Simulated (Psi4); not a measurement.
# InNH4 (SMILES [NH2][InH2]) at HF/3-21G

Aim: the vertical singlet–triplet gap of InNH4 at HF/3-21G, from 2 runs. 

The calculation is run with Psi4 1.11.

1 further run of the same task is left out (it didn't finish).

**1. The structure to begin with**

InNH4 has 6 atoms, charge 0, and is taken as a singlet. As SMILES, `[NH2][InH2]`. The coordinates come from a PBE0-D4/def2-TZVP relaxation.

Bond lengths: N1–In2 2.007 Å, N1–H3 1.006 Å, N1–H4 1.006 Å, In2–H5 1.712 Å, In2–H6 1.712 Å. Angles: N1–In2–H5 115.0°, N1–In2–H6 115.0°, In2–N1–H3 124.3°, In2–N1–H4 124.3°, H5–In2–H6 130.0°, H3–N1–H4 111.3°.

**2. Energy and forces at HF/3-21G**

h4inn.xyz reads:

```xyz
6
H4InN
N     -0.092200    -1.060500     0.036600
In     0.095300     0.935900    -0.048300
H     -0.598000    -1.552900     0.753400
H      0.311900    -1.697300    -0.629300
H      1.012500     1.520500    -1.370700
H     -0.687400     1.790300     1.212100
```

h4inn.py reads:

```python
import psi4

psi4.set_memory('1600 MB')
psi4.set_num_threads(1)
psi4.core.set_output_file('h4inn.out', False)

with open('h4inn.xyz') as f:
    atoms = ''.join(f.readlines()[2:])
geom = psi4.geometry('0 1\n' + atoms + 'symmetry c1')

psi4.set_options({
    'basis': '3-21G',
    'reference': 'rhf',
    'puream': True,
    'e_convergence': 1e-09,
    'd_convergence': 1e-08,
    'scf_type': 'pk',
})

e_tot = psi4.gradient('hf')
print('gradient / Eh bohr^-1')
print(e_tot.np.round(6))
```

Run with:

```
python h4inn.py
```

h4inn.out:

```text
[...]
  Running in c1 symmetry.
[...]
  Nuclear repulsion =  150.683087125179043
[...]
  Multiplicity = 1
[...]
  Nalpha       = 30
  Nbeta        = 30
[...]
    Number of basis functions: 48
[...]
   @RHF iter   1: -5770.84662975851097   -3.53890e+00   1.30685e-02 ADIIS/DIIS
[...]
   @RHF iter  10: -5771.17908942779468   -8.18545e-12   3.87276e-09 DIIS
[...]
    Orbital Energies [Eh]
    ---------------------
    Doubly Occupied:
       1A   -991.680152     2A   -148.650913     3A   -138.082546
       4A   -138.081358     5A   -138.081336     6A    -29.534273
       7A    -25.076838     8A    -25.072257     9A    -25.071851
      10A    -17.477212    11A    -17.475735    12A    -17.475690
      13A    -17.472483    14A    -17.471966    15A    -15.419590
      16A     -4.980512    17A     -3.453765    18A     -3.448243
      19A     -3.445318    20A     -1.111726    21A     -1.084449
      22A     -1.079567    23A     -1.077935    24A     -1.075453
      25A     -1.031345    26A     -0.605463    27A     -0.552540
      28A     -0.435929    29A     -0.403052    30A     -0.358162
[...]
  @RHF Final Energy: -5771.17908942779468
   => Energetics <=
    Nuclear Repulsion Energy =            150.6830871251790427
    One-Electron Energy =               -8271.1890381613593490
    Two-Electron Energy =                2349.3268616083860252
    Total Energy =                      -5771.1790894277946791
[...]
 Multipole Moments:
 ------------------------------------------------------------------------------------
     Multipole            Electronic (a.u.)      Nuclear  (a.u.)        Total (a.u.)
 ------------------------------------------------------------------------------------
 L = 1.  Multiply by 2.5417464519 to convert [e a0] to [Debye]
 Dipole X            :          0.5739209           -0.5934176           -0.0194967
 Dipole Y            :          6.1139969           -6.3590204           -0.2450235
 Dipole Z            :         -0.2594275            0.2725645            0.0131370
 Magnitude           :                                                    0.2461488
[...]
  -Total Gradient:
     Atom            X                  Y                   Z
    ------   -----------------  -----------------  -----------------
       1       -0.000302704087    -0.001552521575     0.000014434315
       2        0.001735674723     0.018391615632    -0.000721251955
       3       -0.001689525513     0.000269445623     0.002677340148
       4        0.001812911558    -0.000331466984    -0.002651550001
       5       -0.007743377530    -0.007276338032     0.010924608526
       6        0.006187020872    -0.009500734634    -0.010243581041
[...]
```

Standard output:

```text
gradient / Eh bohr^-1
[[-3.0300e-04 -1.5530e-03  1.4000e-05]
 [ 1.7360e-03  1.8392e-02 -7.2100e-04]
 [-1.6900e-03  2.6900e-04  2.6770e-03]
 [ 1.8130e-03 -3.3100e-04 -2.6520e-03]
 [-7.7430e-03 -7.2760e-03  1.0925e-02]
 [ 6.1870e-03 -9.5010e-03 -1.0244e-02]]
```

Run time: 2.6 s. Hardware: 1 thread of Intel Xeon Platinum 8375C at 2.90GHz (Ice Lake), shared host; peak memory 0.19 GiB.

**3. The triplet, same level**

calc.py reads:

```python
import psi4

psi4.set_memory('1600 MB')
psi4.set_num_threads(1)
psi4.core.set_output_file('h4inn.out', False)

molecule = psi4.geometry("""
0 3
N     -0.092200    -1.060500     0.036600
In     0.095300     0.935900    -0.048300
H     -0.598000    -1.552900     0.753400
H      0.311900    -1.697300    -0.629300
H      1.012500     1.520500    -1.370700
H     -0.687400     1.790300     1.212100
units angstrom
symmetry c1
""")

psi4.set_options({
    'basis': '3-21G',
    'reference': 'uhf',
    'puream': True,
    'e_convergence': 1e-09,
    'd_convergence': 1e-08,
    'scf_type': 'pk',
    'maxiter': 200,
})

e, wfn = psi4.gradient('hf', molecule=molecule, return_wfn=True)
print('gradient / Eh bohr^-1')
print(e.np.round(6))
print(f'energy = {wfn.energy():.10f} Eh')
```

Run with:

```
python calc.py
```

h4inn.out:

```text
[...]
  Running in c1 symmetry.
[...]
  Nuclear repulsion =  150.683087125179043
[...]
  Multiplicity = 3
[...]
  Nalpha       = 31
  Nbeta        = 29
[...]
    Number of basis functions: 48
[...]
   @UHF iter   1: -5770.65273085016815   -3.34501e+00   1.40615e-02 ADIIS/DIIS
[...]
   @UHF iter  15: -5771.06102835606362   -2.72848e-12   4.11491e-09 DIIS
[...]
   @S^2 Observed:                2.032353975E+00
[...]
    Orbital Energies [Eh]
    ---------------------
    Alpha Occupied:
       1A   -991.649299     2A   -148.620907     3A   -138.052738
       4A   -138.051421     5A   -138.051057     6A    -29.506083
       7A    -25.048030     8A    -25.045040     9A    -25.043798
      10A    -17.447780    11A    -17.447228    12A    -17.445622
      13A    -17.444502    14A    -17.444364    15A    -15.645809
      16A     -4.956568    17A     -3.426583    18A     -3.426509
      19A     -3.423325    20A     -1.315858    21A     -1.062857
      22A     -1.057856    23A     -1.057284    24A     -1.054310
      25A     -1.050668    26A     -0.797731    27A     -0.696696
      28A     -0.659195    29A     -0.460417    30A     -0.369532
      31A     -0.159010
[...]
  @UHF Final Energy: -5771.06102835606362
   => Energetics <=
    Nuclear Repulsion Energy =            150.6830871251790427
    One-Electron Energy =               -8270.7629142089754168
    Two-Electron Energy =                2349.0187987277322463
    Total Energy =                      -5771.0610283560645257
  UHF NO Occupations:
  HONO-2 :   29  A 1.9897203
  HONO-1 :   30  A 1.0000000
[...]
 Multipole Moments:
 ------------------------------------------------------------------------------------
     Multipole            Electronic (a.u.)      Nuclear  (a.u.)        Total (a.u.)
 ------------------------------------------------------------------------------------
 L = 1.  Multiply by 2.5417464519 to convert [e a0] to [Debye]
 Dipole X            :          0.3152963           -0.5934176           -0.2781213
 Dipole Y            :          3.4061104           -6.3590204           -2.9529099
 Dipole Z            :         -0.1471272            0.2725645            0.1254372
 Magnitude           :                                                    2.9686298
[...]
  -Total Gradient:
     Atom            X                  Y                   Z
    ------   -----------------  -----------------  -----------------
       1        0.007216335749     0.077905299841    -0.003323925096
       2       -0.008563766999    -0.090085283048     0.003816790100
       3        0.004346834832     0.004706115422    -0.005995400012
       4       -0.003252380754     0.005868419436     0.005549777769
       5       -0.008008013085     0.002100861173     0.012336138072
       6        0.008260990282    -0.000495412794    -0.012383380841
[...]
```

Standard output:

```text
gradient / Eh bohr^-1
[[ 0.007216  0.077905 -0.003324]
 [-0.008564 -0.090085  0.003817]
 [ 0.004347  0.004706 -0.005995]
 [-0.003252  0.005868  0.00555 ]
 [-0.008008  0.002101  0.012336]
 [ 0.008261 -0.000495 -0.012383]]
energy = -5771.0610283561 Eh
```

It took 2.7 s on 1 thread of Intel Xeon Platinum 8375C at 2.90GHz (Ice Lake), shared host; peak memory 0.19 GiB.

**4. Summary of results**

At HF/3-21G:

| quantity | value |
| --- | --- |
| singlet: total energy | -5771.17909 Eh |
| singlet: dipole moment | 0.63 D |
| singlet: HOMO energy | -9.75 eV |
| singlet: LUMO energy | 1.69 eV |
| singlet: HOMO–LUMO gap | 11.43 eV |
| singlet: largest force on an atom | 0.951 eV/Å |
| triplet: total energy | -5771.06103 Eh |
| triplet: dipole moment | 7.55 D |
| triplet: HOMO energy (highest over α and β) | -4.33 eV |
| triplet: LUMO energy (lowest over α and β) | -0.08 eV |
| triplet: ⟨S²⟩ | 2.032 |
| triplet: largest force on an atom | 4.657 eV/Å |
| vertical energy of the triplet above the singlet | 3.213 eV |

At this shape the triplet lies 3.21 eV (310 kJ/mol) above the singlet. The largest force (singlet) is 0.95 eV/Å: the shape isn't a stationary point for this species at this level. Relativity is left out (singlet) although the molecule holds a heavy atom. Relativity is left out (triplet) although the molecule holds a heavy atom.
